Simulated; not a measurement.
# AcSi3 (AuCu3 type): from the first guess to the electronic structure

What volume does AcSi3 (AuCu3 type) take, and is it a metal or an insulator at this level? The pressure is brought towards zero step by step, and the electronic structure follows. The cell was built by placing the elements on the sites of a structure type; the runs don't test whether it is the stable form.

Program: an electronic-structure code. Level of theory: DFT PBEsol, scalar-relativistic, plane waves, PAW. These are calculated values, not measurements.

## (1) The structure to begin with

Symmetry: Pm-3m, No. 221, cubic system. The conventional cell has a = 4.742 Å, b = 4.742 Å, c = 4.742 Å, α = 90.00°, β = 90.00°, γ = 90.00°. Around Ac (site symmetry m-3m) lie 12 Si at 3.35 Å. Si (site symmetry 4/mmm) is surrounded by 4 Ac at 3.35 Å and 8 Si at 3.35 Å.

As a file:

```cif
data_structure
_symmetry_space_group_name_H-M 'Pm-3m'
_symmetry_Int_Tables_number 221
_cell_length_a 4.7419
_cell_length_b 4.7419
_cell_length_c 4.7419
_cell_angle_alpha 90.000
_cell_angle_beta 90.000
_cell_angle_gamma 90.000
_cell_volume 106.62
loop_
_atom_site_label
_atom_site_type_symbol
_atom_site_symmetry_multiplicity
_atom_site_Wyckoff_symbol
_atom_site_fract_x
_atom_site_fract_y
_atom_site_fract_z
_atom_site_occupancy
Ac1 Ac 1 a 0.00000 0.00000 0.00000 1
Si1 Si 3 c 0.00000 0.50000 0.50000 1
```

## (2) The first run (PBEsol, 4×4×4 mesh)

Input file input.yaml:

```yaml
crystal:
  lattice:
    - [4.7418919851, 0.0, 0.0]
    - [0.0, 4.7418919851, 0.0]
    - [0.0, 0.0, 4.7418919851]
  atoms:
    - { symbol: Ac, position: [0.0, 0.0, 0.0] }
    - { symbol: Si, position: [0.0, 0.5, 0.5] }
    - { symbol: Si, position: [0.5, 0.5, 0.0] }
    - { symbol: Si, position: [0.5, 0.0, 0.5] }
basis:
  ecutwfc: 600
  ecutrho_ratio: 5
kpoints:
  mp_grid: { grid: [4, 4, 4] }
hamiltonian:
  xc: pbesol
scf:
  occupations: { method: gaussian, width: 0.05 }
output:
  forces: true
  stress: true
  eigenvalues: true
```

Launch:

```console
$ dft run input.yaml --threads 4 --pin off --max-ram 4096MiB --backend cpu --events-out ev --progress --plain --runs-dir out
```

Output, shortened:

```text
Warning: RAYON_NUM_THREADS=4 ignored (pool sized by the plan → 4); use --threads N
[...]
Pseudopotentials: kind: paw
Pseudopotential: Ac, paw, valence charge 21, recommended cutoff 590 eV (normal), Ac.paw
Pseudopotential: Si, paw, valence charge 4, recommended cutoff 420 eV (normal), Si.paw
Functional definition: PBEsol
[...]
Crystal: 4 atoms, lattice volume = 106.624 Å³
Basis set: ecut = 600 eV, 3575 PW (Γ), exchange–correlation on 90×90×90 points (8 copies of the dense FFT grid, shifted against one another)
Bands: 21, of which v1, the nominal top of the filled ones, is band 17 counted from 1 (16 counted from 0)
Symmetry: 48 space group operations
Space group: Pm-3m (ITA 221), of the structure as read, at distance tolerance 4.7e-5 Å
k-points: 10 of 64
[...]
SCF iter   1: F=—  HF=-17722.667566 eV  |F-HF|=—  |Δ(HF+E_count)|=         —  Δρ=2.56e-2  dr2=2.01e0  ethr=3.10e-3  ⟨swp⟩=11.4  Hψ=1339  notcnv=0
[...]
SCF iter   7: F=-17722.071918 eV  HF=-17722.071918 eV  |F-HF|=3.27e-8  |Δ(HF+E_count)|=   8.31e-8  Δρ=4.95e-6  dr2=5.78e-8  ethr=3.03e-10  ⟨swp⟩=8.2  Hψ=1320  notcnv=0
[...]
SCF converged after 7 iterations
Free energy (F): -17722.071918 eV
[...]
E sigma→0 (E₀):  -17722.069637 eV
Entropy (-TS):   -0.004563 eV (-1.141 meV/atom)
Fermi energy:    8.562862 eV
[...]
--- Forces (eV/Å), atoms counted from 1 ---
  atom   1  Ac     0.00000000    -0.00000000     0.00000000
  atom   2  Si    -0.00000000     0.00000000    -0.00000000
  atom   3  Si    -0.00000000     0.00000000     0.00000000
  atom   4  Si     0.00000000     0.00000000     0.00000000
[...]
--- Stress (GPa, compression-positive) ---
      -10.655987       0.000000       0.000000
        0.000000     -10.655987      -0.000000
        0.000000       0.000000     -10.655987
  P = ⅓ Tr σ = -10.6560 GPa (-106.560 kbar)
--- Band table (eV; the first three rows and the last of 10) ---
  k-point 0: bands = ["-65.4042", "-65.4042", "-65.4018", "-65.4018", "-65.4018", "-26.2629", "-6.0272", "-6.0272", "-6.0272", "-0.8952", "3.1198", "3.1198", "6.5879", "6.5879", "6.5879", "9.3360", "9.3360", "9.3360", "10.6356", "10.6356", "10.6356"]
[...]
```

It took 1.4 s on 4 threads of AMD EPYC 7R43 (Zen 3), shared host; peak memory 0.64 GiB.

Result: volume 26.656 Å³/atom, pressure -10.66 GPa, metallic.

## (3) Stepping to 25.323 Å³/atom (PBEsol, 4×4×4 mesh)

input.yaml, as its differences from that of step 2:

```diff
@@ -2,5 +2,5 @@
   lattice:
-    - [4.7418919851, 0.0, 0.0]
-    - [0.0, 4.7418919851, 0.0]
-    - [0.0, 0.0, 4.7418919851]
+    - [4.661505405, 0.0, 0.0]
+    - [0.0, 4.661505405, 0.0]
+    - [0.0, 0.0, 4.661505405]
   atoms:
```

Launch:

```console
$ dft run input.yaml --threads 4 --pin off --max-ram 4096MiB --backend cpu --events-out ev --progress --plain --runs-dir out
```

Output, shortened:

```text
Warning: RAYON_NUM_THREADS=4 ignored (pool sized by the plan → 4); use --threads N
[...]
Pseudopotentials: kind: paw
Pseudopotential: Ac, paw, valence charge 21, recommended cutoff 590 eV (normal), Ac.paw
Pseudopotential: Si, paw, valence charge 4, recommended cutoff 420 eV (normal), Si.paw
Functional definition: PBEsol
[...]
Crystal: 4 atoms, lattice volume = 101.293 Å³
Basis set: ecut = 600 eV, 3407 PW (Γ), exchange–correlation on 90×90×90 points (8 copies of the dense FFT grid, shifted against one another)
Bands: 21, of which v1, the nominal top of the filled ones, is band 17 counted from 1 (16 counted from 0)
Symmetry: 48 space group operations
Space group: Pm-3m (ITA 221), of the structure as read, at distance tolerance 4.7e-5 Å
k-points: 10 of 64
[...]
SCF iter   1: F=—  HF=-17723.075854 eV  |F-HF|=—  |Δ(HF+E_count)|=         —  Δρ=2.74e-2  dr2=2.22e0  ethr=3.10e-3  ⟨swp⟩=11.8  Hψ=1345  notcnv=0
[...]
SCF iter   7: F=-17722.412549 eV  HF=-17722.412549 eV  |F-HF|=1.25e-8  |Δ(HF+E_count)|=   7.73e-9  Δρ=4.86e-6  dr2=3.15e-8  ethr=3.03e-10  ⟨swp⟩=9.6  Hψ=1233  notcnv=0
[...]
SCF converged after 7 iterations
Free energy (F): -17722.412549 eV
[...]
E sigma→0 (E₀):  -17722.408126 eV
Entropy (-TS):   -0.008845 eV (-2.211 meV/atom)
Fermi energy:    9.187001 eV
[...]
--- Forces (eV/Å), atoms counted from 1 ---
  atom   1  Ac    -0.00000000     0.00000000    -0.00000000
  atom   2  Si    -0.00000000     0.00000000    -0.00000000
  atom   3  Si    -0.00000000    -0.00000000     0.00000000
  atom   4  Si    -0.00000000     0.00000000     0.00000000
[...]
--- Stress (GPa, compression-positive) ---
       -9.859034      -0.000000       0.000000
       -0.000000      -9.859034       0.000000
        0.000000       0.000000      -9.859034
  P = ⅓ Tr σ = -9.8590 GPa (-98.590 kbar)
--- Band table (eV; the first three rows and the last of 10) ---
[... band rows left out ...]
[...]
```

Run time: 1.4 s. Hardware: 4 threads of AMD EPYC 7R43 (Zen 3), shared host; peak memory 0.61 GiB.

In short: volume 25.323 Å³/atom, pressure -9.86 GPa, a metal on this mesh.

## (4) Volume 24.057 Å³/atom (PBEsol, 4×4×4 mesh)

input.yaml, as its differences from that of step 3:

```diff
@@ -2,5 +2,5 @@
   lattice:
-    - [4.661505405, 0.0, 0.0]
-    - [0.0, 4.661505405, 0.0]
-    - [0.0, 0.0, 4.661505405]
+    - [4.5824815725, 0.0, 0.0]
+    - [0.0, 4.5824815725, 0.0]
+    - [0.0, 0.0, 4.5824815725]
   atoms:
```

Launch:

```console
$ dft run input.yaml --threads 4 --pin off --max-ram 4096MiB --backend cpu --events-out ev --progress --plain --runs-dir out
```

Output, shortened:

```text
Warning: RAYON_NUM_THREADS=4 ignored (pool sized by the plan → 4); use --threads N
[...]
Pseudopotentials: kind: paw
Pseudopotential: Ac, paw, valence charge 21, recommended cutoff 590 eV (normal), Ac.paw
Pseudopotential: Si, paw, valence charge 4, recommended cutoff 420 eV (normal), Si.paw
Functional definition: PBEsol
[...]
Crystal: 4 atoms, lattice volume = 96.228 Å³
Basis set: ecut = 600 eV, 3191 PW (Γ), exchange–correlation on 90×90×90 points (8 copies of the dense FFT grid, shifted against one another)
Bands: 21, of which v1, the nominal top of the filled ones, is band 17 counted from 1 (16 counted from 0)
Symmetry: 48 space group operations
Space group: Pm-3m (ITA 221), of the structure as read, at distance tolerance 4.6e-5 Å
k-points: 10 of 64
[...]
SCF iter   1: F=—  HF=-17723.428531 eV  |F-HF|=—  |Δ(HF+E_count)|=         —  Δρ=2.87e-2  dr2=2.36e0  ethr=3.10e-3  ⟨swp⟩=11.9  Hψ=1312  notcnv=0
[...]
SCF iter   7: F=-17722.701207 eV  HF=-17722.701207 eV  |F-HF|=1.81e-8  |Δ(HF+E_count)|=   2.17e-8  Δρ=4.33e-6  dr2=3.45e-8  ethr=3.03e-10  ⟨swp⟩=9.8  Hψ=1288  notcnv=0
[...]
SCF converged after 7 iterations
Free energy (F): -17722.701207 eV
[...]
E sigma→0 (E₀):  -17722.696177 eV
Entropy (-TS):   -0.010059 eV (-2.515 meV/atom)
Fermi energy:    9.817620 eV
[...]
--- Forces (eV/Å), atoms counted from 1 ---
  atom   1  Ac    -0.00000000    -0.00000000    -0.00000000
  atom   2  Si     0.00000000     0.00000000     0.00000000
  atom   3  Si    -0.00000000    -0.00000000    -0.00000000
  atom   4  Si    -0.00000000    -0.00000000     0.00000000
[...]
--- Stress (GPa, compression-positive) ---
       -8.282180       0.000000       0.000000
        0.000000      -8.282180       0.000000
        0.000000       0.000000      -8.282180
  P = ⅓ Tr σ = -8.2822 GPa (-82.822 kbar)
--- Band table (eV; the first three rows and the last of 10) ---
[... band rows left out ...]
[...]
```

It took 1.3 s on 4 threads of AMD EPYC 7R43 (Zen 3), shared host; peak memory 0.61 GiB.

In short: volume 24.057 Å³/atom, pressure -8.28 GPa, no gap.

## (5) Next volume: 22.854 Å³/atom (PBEsol, 4×4×4 mesh)

input.yaml, as its differences from that of step 4:

```diff
@@ -2,5 +2,5 @@
   lattice:
-    - [4.5824815725, 0.0, 0.0]
-    - [0.0, 4.5824815725, 0.0]
-    - [0.0, 0.0, 4.5824815725]
+    - [4.5047973858, 0.0, 0.0]
+    - [0.0, 4.5047973858, 0.0]
+    - [0.0, 0.0, 4.5047973858]
   atoms:
```

Launch:

```console
$ dft run input.yaml --threads 4 --pin off --max-ram 4096MiB --backend cpu --events-out ev --progress --plain --runs-dir out
```

Output, shortened:

```text
Warning: RAYON_NUM_THREADS=4 ignored (pool sized by the plan → 4); use --threads N
[...]
Pseudopotentials: kind: paw
Pseudopotential: Ac, paw, valence charge 21, recommended cutoff 590 eV (normal), Ac.paw
Pseudopotential: Si, paw, valence charge 4, recommended cutoff 420 eV (normal), Si.paw
Functional definition: PBEsol
[...]
Crystal: 4 atoms, lattice volume = 91.417 Å³
Basis set: ecut = 600 eV, 2969 PW (Γ), exchange–correlation on 90×90×90 points (8 copies of the dense FFT grid, shifted against one another)
Bands: 21, of which v1, the nominal top of the filled ones, is band 17 counted from 1 (16 counted from 0)
Symmetry: 48 space group operations
Space group: Pm-3m (ITA 221), of the structure as read, at distance tolerance 4.5e-5 Å
k-points: 10 of 64
[...]
SCF iter   1: F=—  HF=-17723.704985 eV  |F-HF|=—  |Δ(HF+E_count)|=         —  Δρ=3.00e-2  dr2=2.47e0  ethr=3.10e-3  ⟨swp⟩=11.2  Hψ=1338  notcnv=0
[...]
SCF iter   7: F=-17722.918816 eV  HF=-17722.918816 eV  |F-HF|=2.26e-8  |Δ(HF+E_count)|=   3.57e-9  Δρ=4.52e-6  dr2=3.40e-8  ethr=3.03e-10  ⟨swp⟩=9.7  Hψ=1220  notcnv=0
[...]
SCF converged after 7 iterations
Free energy (F): -17722.918816 eV
[...]
E sigma→0 (E₀):  -17722.913594 eV
Entropy (-TS):   -0.010444 eV (-2.611 meV/atom)
Fermi energy:    10.465847 eV
[...]
--- Forces (eV/Å), atoms counted from 1 ---
  atom   1  Ac    -0.00000000     0.00000000     0.00000000
  atom   2  Si    -0.00000000    -0.00000000     0.00000000
  atom   3  Si    -0.00000000     0.00000000     0.00000000
  atom   4  Si    -0.00000000     0.00000000    -0.00000000
[...]
--- Stress (GPa, compression-positive) ---
       -6.085015       0.000000       0.000000
        0.000000      -6.085015       0.000000
        0.000000       0.000000      -6.085015
  P = ⅓ Tr σ = -6.0850 GPa (-60.850 kbar)
--- Band table (eV; the first three rows and the last of 10) ---
[... band rows left out ...]
[...]
```

Wall time 1.8 s (4 threads of AMD EPYC 7R43 (Zen 3), shared host); peak memory 0.6 GiB.

This gives: volume 22.854 Å³/atom, pressure -6.09 GPa, metallic.

## (6) Next volume: 21.711 Å³/atom (PBEsol, 4×4×4 mesh)

input.yaml, as its differences from that of step 5:

```diff
@@ -2,5 +2,5 @@
   lattice:
-    - [4.5047973858, 0.0, 0.0]
-    - [0.0, 4.5047973858, 0.0]
-    - [0.0, 0.0, 4.5047973858]
+    - [4.4284301347, 0.0, 0.0]
+    - [0.0, 4.4284301347, 0.0]
+    - [0.0, 0.0, 4.4284301347]
   atoms:
```

Launch:

```console
$ dft run input.yaml --threads 4 --pin off --max-ram 4096MiB --backend cpu --events-out ev --progress --plain --runs-dir out
```

Output, shortened:

```text
Warning: RAYON_NUM_THREADS=4 ignored (pool sized by the plan → 4); use --threads N
[...]
Pseudopotentials: kind: paw
Pseudopotential: Ac, paw, valence charge 21, recommended cutoff 590 eV (normal), Ac.paw
Pseudopotential: Si, paw, valence charge 4, recommended cutoff 420 eV (normal), Si.paw
Functional definition: PBEsol
[...]
Crystal: 4 atoms, lattice volume = 86.846 Å³
Basis set: ecut = 600 eV, 2945 PW (Γ), exchange–correlation on 80×80×80 points (8 copies of the dense FFT grid, shifted against one another)
Bands: 21, of which v1, the nominal top of the filled ones, is band 17 counted from 1 (16 counted from 0)
Symmetry: 48 space group operations
Space group: Pm-3m (ITA 221), of the structure as read, at distance tolerance 4.4e-5 Å
k-points: 10 of 64
[...]
SCF iter   1: F=—  HF=-17723.898749 eV  |F-HF|=—  |Δ(HF+E_count)|=         —  Δρ=3.13e-2  dr2=2.56e0  ethr=3.10e-3  ⟨swp⟩=11.5  Hψ=1353  notcnv=0
[...]
SCF iter   7: F=-17723.053966 eV  HF=-17723.053966 eV  |F-HF|=3.09e-10  |Δ(HF+E_count)|=   2.69e-8  Δρ=2.06e-6  dr2=3.60e-9  ethr=3.03e-10  ⟨swp⟩=9.5  Hψ=1254  notcnv=0
[...]
SCF converged after 7 iterations
Free energy (F): -17723.053966 eV
[...]
E sigma→0 (E₀):  -17723.048506 eV
Entropy (-TS):   -0.010920 eV (-2.730 meV/atom)
Fermi energy:    11.134737 eV
[...]
--- Forces (eV/Å), atoms counted from 1 ---
  atom   1  Ac    -0.00000000    -0.00000000     0.00000000
  atom   2  Si    -0.00000000     0.00000000     0.00000000
  atom   3  Si    -0.00000000     0.00000000    -0.00000000
  atom   4  Si    -0.00000000     0.00000000     0.00000000
[...]
--- Stress (GPa, compression-positive) ---
       -3.267377       0.000000       0.000000
        0.000000      -3.267377       0.000000
        0.000000       0.000000      -3.267377
  P = ⅓ Tr σ = -3.2674 GPa (-32.674 kbar)
--- Band table (eV; the first three rows and the last of 10) ---
[... band rows left out ...]
[...]
```

It took 1.1 s on 4 threads of AMD EPYC 7R43 (Zen 3), shared host; peak memory 0.57 GiB.

Read off: volume 21.711 Å³/atom, pressure -3.27 GPa, no gap.

## (7) Next volume: 20.702 Å³/atom (PBEsol, 4×4×4 mesh)

input.yaml, as its differences from that of step 6:

```diff
@@ -2,5 +2,5 @@
   lattice:
-    - [4.4284301347, 0.0, 0.0]
-    - [0.0, 4.4284301347, 0.0]
-    - [0.0, 0.0, 4.4284301347]
+    - [4.3586819797, 0.0, 0.0]
+    - [0.0, 4.3586819797, 0.0]
+    - [0.0, 0.0, 4.3586819797]
   atoms:
```

Launch:

```console
$ dft run input.yaml --threads 4 --pin off --max-ram 4096MiB --backend cpu --events-out ev --progress --plain --runs-dir out
```

Output, shortened:

```text
Warning: RAYON_NUM_THREADS=4 ignored (pool sized by the plan → 4); use --threads N
[...]
Pseudopotentials: kind: paw
Pseudopotential: Ac, paw, valence charge 21, recommended cutoff 590 eV (normal), Ac.paw
Pseudopotential: Si, paw, valence charge 4, recommended cutoff 420 eV (normal), Si.paw
Functional definition: PBEsol
[...]
Crystal: 4 atoms, lattice volume = 82.807 Å³
Basis set: ecut = 600 eV, 2777 PW (Γ), exchange–correlation on 80×80×80 points (8 copies of the dense FFT grid, shifted against one another)
Bands: 21, of which v1, the nominal top of the filled ones, is band 17 counted from 1 (16 counted from 0)
Symmetry: 48 space group operations
Space group: Pm-3m (ITA 221), of the structure as read, at distance tolerance 4.4e-5 Å
k-points: 10 of 64
[...]
SCF iter   1: F=—  HF=-17723.991634 eV  |F-HF|=—  |Δ(HF+E_count)|=         —  Δρ=3.28e-2  dr2=2.68e0  ethr=3.10e-3  ⟨swp⟩=11.1  Hψ=1296  notcnv=0
[...]
SCF iter   7: F=-17723.097693 eV  HF=-17723.097693 eV  |F-HF|=6.78e-9  |Δ(HF+E_count)|=   2.67e-8  Δρ=2.86e-6  dr2=1.18e-8  ethr=3.03e-10  ⟨swp⟩=9.6  Hψ=1202  notcnv=0
[...]
SCF converged after 7 iterations
Free energy (F): -17723.097693 eV
[...]
E sigma→0 (E₀):  -17723.093268 eV
Entropy (-TS):   -0.008851 eV (-2.213 meV/atom)
Fermi energy:    11.788264 eV
[...]
--- Forces (eV/Å), atoms counted from 1 ---
  atom   1  Ac    -0.00000000    -0.00000000     0.00000000
  atom   2  Si    -0.00000000     0.00000000     0.00000000
  atom   3  Si    -0.00000000     0.00000000     0.00000000
  atom   4  Si    -0.00000000     0.00000000     0.00000000
[...]
--- Stress (GPa, compression-positive) ---
       -0.057369      -0.000000       0.000000
       -0.000000      -0.057369       0.000000
        0.000000      -0.000000      -0.057369
  P = ⅓ Tr σ = -0.0574 GPa (-0.574 kbar)
--- Band table (eV; the first three rows and the last of 10) ---
[... band rows left out ...]
[...]
```

Run time: 1.1 s. Hardware: 4 threads of AMD EPYC 7R43 (Zen 3), shared host; peak memory 0.56 GiB.

Result: volume 20.702 Å³/atom, pressure -0.06 GPa, metallic.

## (8) The same volume on a finer mesh

input.yaml, as its differences from that of step 7:

```diff
@@ -14,3 +14,3 @@
 kpoints:
-  mp_grid: { grid: [4, 4, 4] }
+  mp_grid: { grid: [8, 8, 8] }
 hamiltonian:
```

Launch:

```console
$ dft run input.yaml --threads 4 --pin off --max-ram 4096MiB --backend cpu --events-out ev --progress --plain --runs-dir out
```

Output, shortened:

```text
Warning: RAYON_NUM_THREADS=4 ignored (pool sized by the plan → 4); use --threads N
[...]
Pseudopotentials: kind: paw
Pseudopotential: Ac, paw, valence charge 21, recommended cutoff 590 eV (normal), Ac.paw
Pseudopotential: Si, paw, valence charge 4, recommended cutoff 420 eV (normal), Si.paw
Functional definition: PBEsol
[...]
Crystal: 4 atoms, lattice volume = 82.807 Å³
Basis set: ecut = 600 eV, 2777 PW (Γ), exchange–correlation on 80×80×80 points (8 copies of the dense FFT grid, shifted against one another)
Bands: 21, of which v1, the nominal top of the filled ones, is band 17 counted from 1 (16 counted from 0)
Symmetry: 48 space group operations
Space group: Pm-3m (ITA 221), of the structure as read, at distance tolerance 4.4e-5 Å
k-points: 35 of 512
[...]
SCF iter   1: F=—  HF=-17723.930731 eV  |F-HF|=—  |Δ(HF+E_count)|=         —  Δρ=3.28e-2  dr2=2.67e0  ethr=3.10e-3  ⟨swp⟩=10.9  Hψ=4820  notcnv=0
[...]
SCF iter   7: F=-17723.090712 eV  HF=-17723.090712 eV  |F-HF|=1.99e-9  |Δ(HF+E_count)|=   9.43e-8  Δρ=3.83e-6  dr2=8.83e-9  ethr=3.03e-10  ⟨swp⟩=10.4  Hψ=4536  notcnv=0
[...]
SCF converged after 7 iterations
Free energy (F): -17723.090712 eV
[...]
E sigma→0 (E₀):  -17723.088888 eV
Entropy (-TS):   -0.003648 eV (-0.912 meV/atom)
Fermi energy:    11.773550 eV
[...]
--- Forces (eV/Å), atoms counted from 1 ---
  atom   1  Ac    -0.00000000     0.00000000     0.00000000
  atom   2  Si     0.00000000     0.00000000    -0.00000000
  atom   3  Si    -0.00000000     0.00000000     0.00000000
  atom   4  Si    -0.00000000     0.00000000    -0.00000000
[...]
--- Stress (GPa, compression-positive) ---
        1.318553       0.000000       0.000000
        0.000000       1.318553       0.000000
        0.000000       0.000000       1.318553
  P = ⅓ Tr σ = 1.3186 GPa (13.186 kbar)
--- Band table (eV; the first three rows and the last of 35) ---
[... band rows left out ...]
[...]
```

Wall time 2.6 s (4 threads of AMD EPYC 7R43 (Zen 3), shared host); peak memory 0.63 GiB.

Result: volume 20.702 Å³/atom, pressure 1.32 GPa, metallic.

## (9) Volume 20.884 Å³/atom

input.yaml, as its differences from that of step 8:

```diff
@@ -2,5 +2,5 @@
   lattice:
-    - [4.3586819797, 0.0, 0.0]
-    - [0.0, 4.3586819797, 0.0]
-    - [0.0, 0.0, 4.3586819797]
+    - [4.3714161945, 0.0, 0.0]
+    - [0.0, 4.3714161945, 0.0]
+    - [0.0, 0.0, 4.3714161945]
   atoms:
```

Launch:

```console
$ dft run input.yaml --threads 4 --pin off --max-ram 4096MiB --backend cpu --events-out ev --progress --plain --runs-dir out
```

Output, shortened:

```text
Warning: RAYON_NUM_THREADS=4 ignored (pool sized by the plan → 4); use --threads N
[...]
Pseudopotentials: kind: paw
Pseudopotential: Ac, paw, valence charge 21, recommended cutoff 590 eV (normal), Ac.paw
Pseudopotential: Si, paw, valence charge 4, recommended cutoff 420 eV (normal), Si.paw
Functional definition: PBEsol
[...]
Crystal: 4 atoms, lattice volume = 83.535 Å³
Basis set: ecut = 600 eV, 2801 PW (Γ), exchange–correlation on 80×80×80 points (8 copies of the dense FFT grid, shifted against one another)
Bands: 21, of which v1, the nominal top of the filled ones, is band 17 counted from 1 (16 counted from 0)
Symmetry: 48 space group operations
Space group: Pm-3m (ITA 221), of the structure as read, at distance tolerance 4.4e-5 Å
k-points: 35 of 512
[...]
SCF iter   1: F=—  HF=-17723.928547 eV  |F-HF|=—  |Δ(HF+E_count)|=         —  Δρ=3.26e-2  dr2=2.65e0  ethr=3.10e-3  ⟨swp⟩=10.7  Hψ=4776  notcnv=0
[...]
SCF iter   7: F=-17723.095105 eV  HF=-17723.095105 eV  |F-HF|=2.23e-9  |Δ(HF+E_count)|=   8.39e-8  Δρ=3.92e-6  dr2=9.10e-9  ethr=3.03e-10  ⟨swp⟩=10.3  Hψ=4520  notcnv=0
[...]
SCF converged after 7 iterations
Free energy (F): -17723.095105 eV
[...]
E sigma→0 (E₀):  -17723.093175 eV
Entropy (-TS):   -0.003860 eV (-0.965 meV/atom)
Fermi energy:    11.650262 eV
[...]
--- Forces (eV/Å), atoms counted from 1 ---
  atom   1  Ac    -0.00000000     0.00000000     0.00000000
  atom   2  Si     0.00000000    -0.00000000     0.00000000
  atom   3  Si     0.00000000     0.00000000    -0.00000000
  atom   4  Si    -0.00000000    -0.00000000     0.00000000
[...]
--- Stress (GPa, compression-positive) ---
        0.621458      -0.000000       0.000000
        0.000000       0.621458       0.000000
        0.000000       0.000000       0.621458
  P = ⅓ Tr σ = 0.6215 GPa (6.215 kbar)
--- Band table (eV; the first three rows and the last of 35) ---
[... band rows left out ...]
[...]
```

Wall time 3.5 s (4 threads of AMD EPYC 7R43 (Zen 3), shared host); peak memory 0.64 GiB.

Result: volume 20.884 Å³/atom, pressure 0.62 GPa, metallic.

(Part 1 of 2 ends here.)
